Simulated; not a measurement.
**InSn2Te3: a closer look at a trial structure**

This session takes a relaxed cell of InSn2Te3 and sets out to see whether it has a gap, which orbitals make up the states near it and how charge is shared, tighten the relaxation, compute its phonons and see how the gap depends on the functional.

Computed with an electronic-structure code (DFT PBE, scalar-relativistic, plane waves, PAW, unless a step names another level, unless a step's input says otherwise).

## (1) The structure to begin with

Symmetry: Cmm2, No. 35, orthorhombic system. The conventional cell has a = 7.466 Å, b = 12.662 Å, c = 5.500 Å, α = 90.00°, β = 90.00°, γ = 90.00°. In (site symmetry mm2) has 2 Te at 2.92 Å and 2 Sn at 3.12 Å as nearest neighbours. Sn (site symmetry m) is surrounded by 3 Te at 2.96 to 2.97 Å and 1 In at 3.12 Å. Around Te (site symmetry m) lie 1 In at 2.92 Å and 2 Sn at 2.96 Å. Around Te (site symmetry mm2) lie 2 Sn at 2.97 Å.

Structure file:

```xyz
6
Lattice="3.7328 -6.3308 0.0000 3.7328 6.3308 0.0000 0.0000 0.0000 5.4996" Properties=species:S:1:pos:R:3 pbc="T T T"
In    0.0000    0.0000    2.2268
Sn    1.8805    0.0000    4.7130
Sn    5.5851    0.0000    4.7130
Te    3.7328    4.2532    0.1741
Te    3.7328   -4.2532    0.1741
Te    3.7328    0.0000    1.5371
```

It is the end of an earlier relaxation with the same method, from a generated guess; it needn't be the stable form of this composition. At a tolerance of 0.05 Å it has space group Cmm2 (No. 35); it has 43.32 Å³/atom, an uncorrected energy of -0.09 eV/atom over the elements.

## (2) Electronic structure at the relaxed geometry

input.yaml reads:

```yaml
crystal:
  lattice:
    - [3.7328014549, -6.3308480599, 0.0]
    - [3.7328014549, 6.3308480599, 0.0]
    - [0.0, 0.0, 5.4995762418]
  atoms:
    - { symbol: In, position: [0.0, 0.0, 0.4049021908] }
    - { symbol: Sn, position: [0.2518900436, 0.2518900436, 0.8569702312] }
    - { symbol: Sn, position: [0.7481099564, 0.7481099564, 0.8569702312] }
    - { symbol: Te, position: [0.1640861946, 0.8359138054, 0.0316566545] }
    - { symbol: Te, position: [0.8359138054, 0.1640861946, 0.0316566545] }
    - { symbol: Te, position: [0.5, 0.5, 0.2794894877] }
basis:
  ecutwfc: 420
kpoints:
  mp_grid: { grid: [6, 6, 8] }
  band_path:
    path:
      - [[0.0, 0.0, 0.0], [0.5, -0.5, 0.0], [0.66308675, -0.33691325, 0.0]]
      - [[0.33691325, 0.33691325, 0.0], [0.0, 0.0, 0.0], [0.0, 0.0, -0.5], [0.33691325, 0.33691325, -0.5]]
      - [[0.66308675, -0.33691325, -0.5], [0.5, -0.5, -0.5], [0.5, -0.5, 0.0]]
      - [[0.0, 0.0, 0.0], [0.5, 0.0, 0.0], [0.5, 0.0, -0.5], [0.0, 0.0, -0.5], [0.5, -0.5, -0.5]]
    npoints: 14
hamiltonian:
  xc: pbe
scf:
  occupations: { method: gaussian, width: 0.1 }
  n_extra_bands: 15
output:
  forces: true
  stress: true
  eigenvalues: true
  populations: true
  dos: { projected: true, de: 0.02, nscf_kmesh: { grid: [8, 8, 10] } }
  bader: true
  write_density: true
  write_potential: true
  elf: true
  volumetric_format: npy
```

On the command line:

```bash
> dft run input.yaml --threads 4 --pin off --max-ram 8192MiB --backend cpu --events-out ev --progress --plain --runs-dir out
```

Standard output:

```text
Warning: RAYON_NUM_THREADS=4 ignored (pool sized by the plan → 4); use --threads N
scf.n_extra_bands = 15 over 45 filled bands (N_el = 89.0): the run solves 60 bands
Engine: dft, x86_64-unknown-linux-gnu
Pseudopotentials: kind: paw
Pseudopotential: In, paw, valence charge 13, recommended cutoff 420 eV (normal), In.paw
Pseudopotential: Sn, paw, valence charge 14, recommended cutoff 420 eV (normal), Sn.paw
Pseudopotential: Te, paw, valence charge 16, recommended cutoff 420 eV (normal), Te.paw
Functional definition: PBE
  parameter kappa = 0.804
  parameter beta = 0.06672455060314922
  exchange = pbe_x(kappa = kappa, mu = beta*pi^2/3)
  correlation = pbe_c(beta = beta)
Crystal: 6 atoms, lattice volume = 259.930 Å³
Basis set: ecut = 420 eV, 5079 PW (Γ), exchange–correlation on 100×100×80 points (8 copies of the dense FFT grid, shifted against one another)
Bands: 60, of which v1, the nominal top of the filled ones, is band 45 counted from 1 (44 counted from 0)
Symmetry: 4 space group operations
Space group: Cmm2 (ITA 35), of the structure as read, at distance tolerance 6.4e-5 Å
k-points: 65 of 288 (time reversal used)
Non-local potential: In, projectors of the file, l = 0: 2, l = 1: 2, l = 2: 2, l = 3: 2
Non-local potential: Sn, projectors of the file, l = 0: 2, l = 1: 2, l = 2: 2, l = 3: 2
Non-local potential: Te, projectors of the file, l = 0: 2, l = 1: 2, l = 2: 2, l = 3: 2
PAW form: soft (Blöchl's): semilocal exchange-correlation on the pseudo side does not see the compensation charge
PAW one-centre angular grid: In, 590 points (default); XC on 64 Gauss nodes
PAW one-centre angular grid: Sn, 590 points (default); XC on 64 Gauss nodes
PAW one-centre angular grid: Te, 590 points (default); XC on 64 Gauss nodes
Initial density: superposition of atomic densities (neutral atoms: chi_scale 0, normalization atom), corrected by the library's trained network
Initial wavefunctions: pseudopotential atomic-orbital guess
Functional: x = pbe(κ = 0.804, μ = 0.2195149727645171), c = pbe(β = 0.06672455060314922)
SCF iter   1: F=—  HF=-38586.711584 eV  |F-HF|=—  |Δ(HF+E_count)|=         —  Δρ=2.06e-3  dr2=1.49e-2  ethr=1.77e-3  ⟨swp⟩=8.9  Hψ=18172  notcnv=0  defer=105
preconditioner: auto → LDOS  [metal: Δε(μ)=0.013 eV  Ē_g=11.519 eV  σ=0.100 eV  W_gap=0.07  n_scr=52 (ndim 8)  ℏωp=14.4 eV  f_vac=0.200  D(μ)=2.63/eV (n_scr^D=8)  β→1.0]
SCF iter   2: F=—  HF=-38586.709374 eV  |F-HF|=—  |Δ(HF+E_count)|=   2.21e-3  Δρ=1.28e-3  dr2=6.69e-3  ethr=1.67e-5  ⟨swp⟩=2.0  Hψ=6734  notcnv=0  defer=148
SCF iter   3: F=—  HF=-38586.707589 eV  |F-HF|=—  |Δ(HF+E_count)|=   1.79e-3  Δρ=4.95e-4  dr2=1.50e-3  ethr=7.52e-6  ⟨swp⟩=2.0  Hψ=5601  notcnv=0  defer=148
SCF iter   4: F=—  HF=-38586.707239 eV  |F-HF|=—  |Δ(HF+E_count)|=   3.50e-4  Δρ=1.96e-4  dr2=1.10e-4  ethr=1.68e-6  ⟨swp⟩=2.0  Hψ=6115  notcnv=0  defer=148
SCF iter   5: F=—  HF=-38586.707211 eV  |F-HF|=—  |Δ(HF+E_count)|=   2.82e-5  Δρ=5.30e-5  dr2=8.57e-6  ethr=1.23e-7  ⟨swp⟩=2.0  Hψ=6247  notcnv=0  defer=148
SCF iter   6: F=—  HF=-38586.707190 eV  |F-HF|=—  |Δ(HF+E_count)|=   2.10e-5  Δρ=2.07e-5  dr2=1.55e-6  ethr=9.63e-9  ⟨swp⟩=2.0  Hψ=5604  notcnv=0  defer=148
SCF iter   7: F=-38586.707190 eV  HF=-38586.707190 eV  |F-HF|=1.46e-9  |Δ(HF+E_count)|=   1.89e-7  Δρ=5.07e-6  dr2=6.29e-8  ethr=1.12e-10  ⟨swp⟩=16.2  Hψ=32777  notcnv=0
SCF 1 converged in 7 iterations: F = -38586.707190 eV  dr2 = 6.29e-8
NSCF: frozen V_eff on 158 k-points
NSCF: frozen V_eff on 126 k-points
SCF converged after 7 iterations
Free energy (F): -38586.707190 eV
Harris-Foulkes:  -38586.707190 eV  (|F-HF|=1.46e-9)
Internal energy: -38586.693646 eV  (E = F + TS)
E sigma→0 (E₀):  -38586.700418 eV
Entropy (-TS):   -0.013544 eV (-2.257 meV/atom)
Fermi energy:    5.032617 eV
--- Per-component energies (eV) ---
  E_band       = -1342.930619
  E_kinetic    = 1151.150299
  E_local      = -9888.996866  (includes V_loc(G=0)·N_el)
  E_nonlocal   = -629.145736
  E_hartree    = 5385.293623
  E_xc         = -1351.390433
  E_vxc        = -600.331134  (∫ρ·V_xc dr)
  E_paw        = -26409.785953  (= ΣΔE_a)
  E_vpaw       = -2146.189562  (= ΣTr[D̂ρ^β])
  E_aug_tail   = -0.000561  (compensation charges beyond the density's cutoff)
  E_ewald      = -6843.818018
  E_smearing   = -0.013544  (= −TS)
  E_closure    = 0.000000  (closes the sum)
  Σ components = -38586.707190   (vs F -38586.707190, Δ=0.00e0)
--- Forces (eV/Å), atoms counted from 1 ---
  atom   1  In     0.00000000     0.00000000     0.00425246
  atom   2  Sn    -0.00019367     0.00000000     0.00066185
  atom   3  Sn     0.00019367     0.00000000     0.00066185
  atom   4  Te     0.00000000     0.00077156    -0.00236369
  atom   5  Te     0.00000000    -0.00077156    -0.00236369
  atom   6  Te     0.00000000    -0.00000000    -0.00084265
  max |Σ_I F_I| component: 6.13e-6 eV/Å
--- Stress (GPa, compression-positive) ---
        0.009229      -0.000000       0.000000
       -0.000000       0.006595       0.000000
        0.000000       0.000000      -0.004399
  P = ⅓ Tr σ = 0.0038 GPa (0.038 kbar)
--- Band table (eV; the first three rows and the last of 65) ---
  k-point 0: bands = ["-31.3467", "-31.3464", "-31.3435", "-31.3425", "-31.3315", "-31.3309", "-31.3274", "-31.3272", "-31.3267", "-31.3260", "-31.2235", "-31.2233", "-31.0717", "-31.0223", "-30.9889", "-16.3545", "-16.3514", "-16.3320", "-16.3320", "-16.3210", "-16.3107", "-16.3070", "-16.3062", "-16.3018", "-16.2813", "-9.4117", "-9.3983", "-9.3971", "-9.3555", "-9.3495", "-6.5184", "-5.2813", "-5.2173", "-1.7956", "-1.3747", "0.5763", "1.8687", "2.1895", "2.6231", "2.6246", "3.5320", "3.7765", "4.2493", "4.4184", "4.6840", "5.9397", "6.8263", "7.5714", "7.9308", "8.1153", "8.1447", "8.4337", "9.8790", "10.5549", "10.8997", "10.9030", "11.5392", "11.6278", "12.0949", "12.6699"]
  k-point 1: bands = ["-31.3467", "-31.3464", "-31.3435", "-31.3425", "-31.3315", "-31.3309", "-31.3274", "-31.3272", "-31.3267", "-31.3260", "-31.2235", "-31.2233", "-31.0717", "-31.0223", "-30.9889", "-16.3545", "-16.3514", "-16.3322", "-16.3320", "-16.3210", "-16.3106", "-16.3070", "-16.3062", "-16.3018", "-16.2813", "-9.4099", "-9.3999", "-9.3982", "-9.3554", "-9.3483", "-6.4965", "-5.2713", "-5.2068", "-1.7513", "-1.4882", "0.3224", "2.0657", "2.2015", "2.6313", "2.6431", "3.3491", "3.4087", "4.4621", "4.5830", "4.6772", "6.4458", "6.8296", "7.6044", "7.9653", "8.0543", "8.2254", "8.5259", "10.0841", "10.3391", "10.6654", "10.9238", "11.7500", "11.8516", "11.9302", "12.6836"]
  k-point 2: bands = ["-31.3467", "-31.3464", "-31.3435", "-31.3425", "-31.3315", "-31.3309", "-31.3274", "-31.3272", "-31.3267", "-31.3260", "-31.2235", "-31.2233", "-31.0717", "-31.0223", "-30.9889", "-16.3545", "-16.3513", "-16.3326", "-16.3320", "-16.3209", "-16.3102", "-16.3069", "-16.3062", "-16.3019", "-16.2811", "-9.4059", "-9.4038", "-9.4008", "-9.3552", "-9.3450", "-6.4409", "-5.2470", "-5.1817", "-1.7733", "-1.6351", "0.0657", "1.6281", "2.2310", "2.6543", "2.6733", "3.1778", "3.5287", "4.5378", "4.6479", "5.0065", "7.1200", "7.3223", "7.4072", "7.8435", "7.9699", "8.8427", "8.8457", "9.9265", "10.3761", "10.4570", "10.8627", "11.4152", "12.2978", "12.4205", "12.6426"]
  k-point 64: bands = ["-31.3470", "-31.3462", "-31.3435", "-31.3426", "-31.3315", "-31.3309", "-31.3275", "-31.3271", "-31.3264", "-31.3263", "-31.2235", "-31.2233", "-31.0717", "-31.0223", "-30.9889", "-16.3545", "-16.3512", "-16.3332", "-16.3320", "-16.3209", "-16.3096", "-16.3068", "-16.3063", "-16.3019", "-16.2809", "-9.4102", "-9.4044", "-9.4009", "-9.3549", "-9.3397", "-6.1908", "-5.4170", "-5.1910", "-2.1887", "-1.5180", "-0.0132", "1.4522", "1.8717", "2.3021", "3.0831", "3.4662", "3.9675", "4.1019", "4.8574", "5.9374", "6.8950", "7.6305", "7.6333", "7.9409", "8.1051", "8.3781", "9.3341", "10.1191", "10.4545", "10.7817", "10.8330", "10.8949", "11.0651", "12.0252", "12.0809"]
--- Löwdin populations: 6 sites ---
  site symbol       q [e]
     0     In     12.9715
     1     Sn     13.7839
     2     Sn     13.7839
     3     Te     16.0358
     4     Te     16.0358
     5     Te     16.1612
  spilling = 0.002560 (of n_electrons = 89.000000)
--- Bader charges: 6 sites ---
  site symbol  charge [e]  shift [e]
     0     In      0.4911     0.0001
     1     Sn      0.5128     0.0000
     2     Sn      0.5128     0.0000
     3     Te     -0.4969     0.0000
     4     Te     -0.4969     0.0000
     5     Te     -0.5229     0.0000
  estimated error of the sums over rays = 3.0e-4 e
```

Wall time 3.9 min (4 threads of Intel Xeon at 2.50GHz (Skylake/Cascade Lake), shared host); peak memory 1.8 GiB.

Per atom:

| atom | Löwdin electrons | Bader charge (e) | Bader volume (Å³) |
| --- | --- | --- | --- |
| In1 | 12.97 | +0.49 | 28.6 |
| Sn2 | 13.78 | +0.51 | 31.3 |
| Sn3 | 13.78 | +0.51 | 31.3 |
| Te4 | 16.04 | -0.50 | 48.7 |
| Te5 | 16.04 | -0.50 | 48.7 |
| Te6 | 16.16 | -0.52 | 48.8 |

The Löwdin counts miss 0.23 of the 89 electrons, which the atomic orbitals do not span, so they are no charges.

bands.tsv at the labelled points (eV, zero at the Fermi level; the bands nearest the Fermi level):

| point | band 41 | band 42 | band 43 | band 44 | band 45 | band 46 | band 47 | band 48 |
| --- | --- | --- | --- | --- | --- | --- | --- | --- |
| Γ | -1.50 | -1.26 | -0.78 | -0.61 | -0.35 | 0.91 | 1.79 | 2.54 |
| Y | -1.68 | -1.45 | -1.33 | -1.10 | -0.83 | 0.76 | 2.07 | 2.17 |
| C0 | -1.81 | -1.47 | -1.47 | -0.71 | -0.05 | 0.98 | 1.89 | 2.05 |
| Σ0 | -1.81 | -1.47 | -1.47 | -0.71 | -0.05 | 0.98 | 1.89 | 2.05 |
| Γ | -1.50 | -1.26 | -0.78 | -0.61 | -0.35 | 0.91 | 1.79 | 2.54 |
| Z | -1.98 | -0.48 | -0.46 | -0.39 | 0.76 | 2.07 | 2.29 | 2.53 |
| A0 | -1.42 | -1.33 | -0.69 | -0.45 | 0.36 | 1.24 | 2.11 | 2.56 |
| E0 | -1.42 | -1.33 | -0.69 | -0.45 | 0.36 | 1.24 | 2.11 | 2.56 |
| T | -1.57 | -1.06 | -0.93 | -0.17 | 0.91 | 1.86 | 2.60 | 2.60 |
| Y | -1.68 | -1.45 | -1.33 | -1.10 | -0.83 | 0.76 | 2.07 | 2.17 |
| Γ | -1.50 | -1.26 | -0.78 | -0.61 | -0.35 | 0.91 | 1.79 | 2.54 |
| S | -1.89 | -1.64 | -1.54 | -0.63 | 0.17 | 1.09 | 2.08 | 2.54 |
| R | -1.56 | -1.19 | -0.91 | -0.68 | 0.20 | 1.25 | 1.92 | 2.69 |
| Z | -1.98 | -0.48 | -0.46 | -0.39 | 0.76 | 2.07 | 2.29 | 2.53 |
| T | -1.57 | -1.06 | -0.93 | -0.17 | 0.91 | 1.86 | 2.60 | 2.60 |

States per cell in windows of 1 eV, from dos.tsv and pdos.tsv (zero at the Fermi level):

```csv
from,to,total,In 5s,In 5p,Sn 5s,Sn 5p,Te 5p
-7,-6,3.47,0.18,0.14,2.01,0.09,0.60
-6,-5,0.80,0.28,0.01,0.04,0.11,0.26
-5,-4,1.20,0.47,0.04,0.12,0.13,0.36
-4,-3,1.71,0.01,0.12,0.04,0.57,0.91
-3,-2,5.77,0.10,0.46,0.14,1.45,3.50
-2,-1,5.34,0.11,0.29,0.20,0.85,3.73
-1,0,4.21,0.15,0.15,0.24,0.40,3.18
0,1,1.01,0.14,0.03,0.15,0.08,0.58
1,2,3.12,0.07,0.52,0.14,1.22,0.91
2,3,5.97,0.20,0.74,0.11,2.64,1.69
3,4,4.11,0.06,0.78,0.06,1.67,1.04
4,5,2.51,0.02,0.85,0.03,0.53,0.35
5,6,4.58,0.02,0.61,0.02,0.70,0.24
```

Below -7 eV lie 66 or so more states.

The maps below are laid out on this run's own conventional cell (a, b, c = 7.466, 12.662, 5.500 Å).

Density in a lattice plane of the grid's cell (edges 7.47 and 5.50 Å, at 0.000 of the third edge), which holds In and Sn and Te.

Ten even steps from ' ' (0.06 e/Å³) to '@' (17.43 e/Å³):
```
                                                
                                                
                    ..==**==..                  
....                ::**@@**::                ..
++--..                --==--                ..--
**==..                                      ..==
::..                                          ..
                                                
                                                
                                                
          ::==--..              ..--==::        
        ..++@@**..              ..**@@++..      
          ::==--..              ..--==::        
                                                
```
Columns run along the first of these edges and rows up along the second, over one cell in 24 and 14 even steps from the bottom left corner. Atoms in the plane (fractional): In at (0.00, 0.60), Sn at (0.25, 0.14), Sn at (0.75, 0.14), Te at (0.50, 0.72).

ELF in the same plane.

Values, 8 rows by 12 columns:
```
0.16 0.15 0.15 0.26 0.55 0.50 0.38 0.50 0.55 0.26 0.15 0.15
0.27 0.23 0.14 0.21 0.60 0.27 0.08 0.27 0.60 0.21 0.14 0.23
0.00 0.19 0.20 0.15 0.57 0.45 0.16 0.45 0.57 0.15 0.20 0.19
0.08 0.28 0.28 0.21 0.23 0.54 0.58 0.54 0.23 0.21 0.28 0.28
0.31 0.36 0.48 0.48 0.44 0.22 0.16 0.22 0.44 0.48 0.48 0.36
0.13 0.27 0.33 0.15 0.36 0.45 0.13 0.45 0.36 0.15 0.33 0.27
0.11 0.22 0.19 0.00 0.18 0.38 0.18 0.38 0.18 0.00 0.19 0.22
0.13 0.20 0.27 0.29 0.32 0.45 0.37 0.45 0.32 0.29 0.27 0.20
```
Columns run along the first of these edges and rows up along the second, over one cell in 12 and 8 even steps from the bottom left corner. Atoms in the plane (fractional): In at (0.00, 0.60), Sn at (0.25, 0.14), Sn at (0.75, 0.14), Te at (0.50, 0.72).

Both are smooth fields of the valence electrons: close to the nuclei they are not physical.

Maxima of ELF outside the ion cores: 0.84 beside Te, off the lines to its neighbours, 1.4 Å from Te; 0.70 on the Te–Sn line, 1.3 Å from Te; 0.52 beside Sn, off the lines to its neighbours, 1.4 Å from Sn.

(Part 1 of 4 ends here.)
